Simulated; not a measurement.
Debugging a rigid torsion scan of CH₇AlOSi, SMILES [AlH2][O]C[SiH3] (the DFT code, driven from Python).

The script, `ch7alosi.py`:
```python
"""Energy of CH7AlOSi as one group turns about a bond."""

import warnings

import dft as az
from ase import Atoms


def main() -> None:
    warnings.simplefilter("ignore", az.DeckWarning)

    atoms = Atoms(["Al", "O", "C", "Si", "H", "H", "H", "H", "H", "H", "H"], positions=[
        [-0.507, 2.3274, -0.0058],
        [-0.5344, 0.6188, 0.5937],
        [0.1794, -0.1755, -0.3032],
        [0.2942, -1.9195, 0.3469],
        [0.592, 3.3827, 0.4141],
        [-1.708, 2.8679, -1.0147],
        [-0.2226, -0.1899, -1.2981],
        [1.3088, 0.1807, -0.3531],
        [0.9989, -2.7638, -0.5228],
        [0.8356, -1.959, 1.7101],
        [-1.1714, -2.4268, 0.4534],
    ])

    # start the scan from a relaxed geometry
    first = (
        az.Crystal.molecule_from_ase(atoms).calculation()
        .basis(gaussian="cc-pVDZ")
        .functional("B3LYP", dispersion="d3bj")
        .charge(-1)
        .relax(force_tolerance=0.02, max_steps=30)
    )
    atoms.positions = first.run().report["positions_ang"]

    start = atoms.get_dihedral(1, 2, 3, 8)
    energies = {}
    for turn in range(0, 121, 15):
        turned = atoms.copy()
        turned.set_dihedral(1, 2, 3, 8, start + turn, indices=[3, 8, 9, 10])
        job = (
            az.Crystal.molecule_from_ase(turned).calculation()
            .basis(gaussian="cc-pVDZ")
            .functional("B3LYP", dispersion="d3bj")
            .charge(-1)
        )
        energies[round((start + turn) % 360)] = job.run().report["free_energy_ev"]
    floor = min(energies.values())
    print("dihedral O1-C2-Si3-H8 (deg)   E - E(min) (eV)")
    for angle, e in sorted(energies.items()):
        print(f"{angle:8d} {(e - floor):14.3f}  " + "#" * int(30 * (e - floor) / max(max(energies.values()) - floor, 1e-9)))


if __name__ == "__main__":
    main()
```

Output of `python ch7alosi.py`:
```text
dihedral O1-C2-Si3-H8 (deg)   E - E(min) (eV)
     180          0.000
     195          0.021  ####
     210          0.072  ##############
     225          0.124  #########################
     240          0.148  ##############################
     255          0.130  ##########################
     270          0.082  ################
     285          0.035  #######
     300          0.018  ###
```

No error stopped it. What is wrong with the input all the same?

The fault: the net charge is wrong for this system. The change:

```diff
--- before
+++ after
@@ -30,4 +30,3 @@
         .functional("B3LYP", dispersion="d3bj")
-        .charge(-1)
-        .relax(force_tolerance=0.02, max_steps=30)
+        .relax(force_tolerance=0.02, max_steps=80)
     )
@@ -44,3 +43,2 @@
             .functional("B3LYP", dispersion="d3bj")
-            .charge(-1)
         )
```

The mended script runs so:

`python ch7alosi.py` gives:
```text
dihedral O1-C2-Si3-H8 (deg)   E - E(min) (eV)
     180          0.000
     195          0.017  ####
     210          0.058  ##############
     225          0.101  #########################
     240          0.120  ##############################
     255          0.102  #########################
     270          0.061  ###############
     285          0.021  #####
     300          0.005  #
```

What to keep in mind:
- The scan is rigid and the energies are electronic, in a modest basis. With rigid groups the curve can differ much from the relaxed path, the start wasn't checked as a minimum of this torsion, and equivalent turns needn't return to the same energy.
- b3lyp holds the VWN-RPA fit, as in Gaussian; the form of ORCA and Turbomole is b3lyp5.
- Finished in 2 min on 1 thread of Arm Neoverse V1 (shared host), peak memory 0.28 GiB.
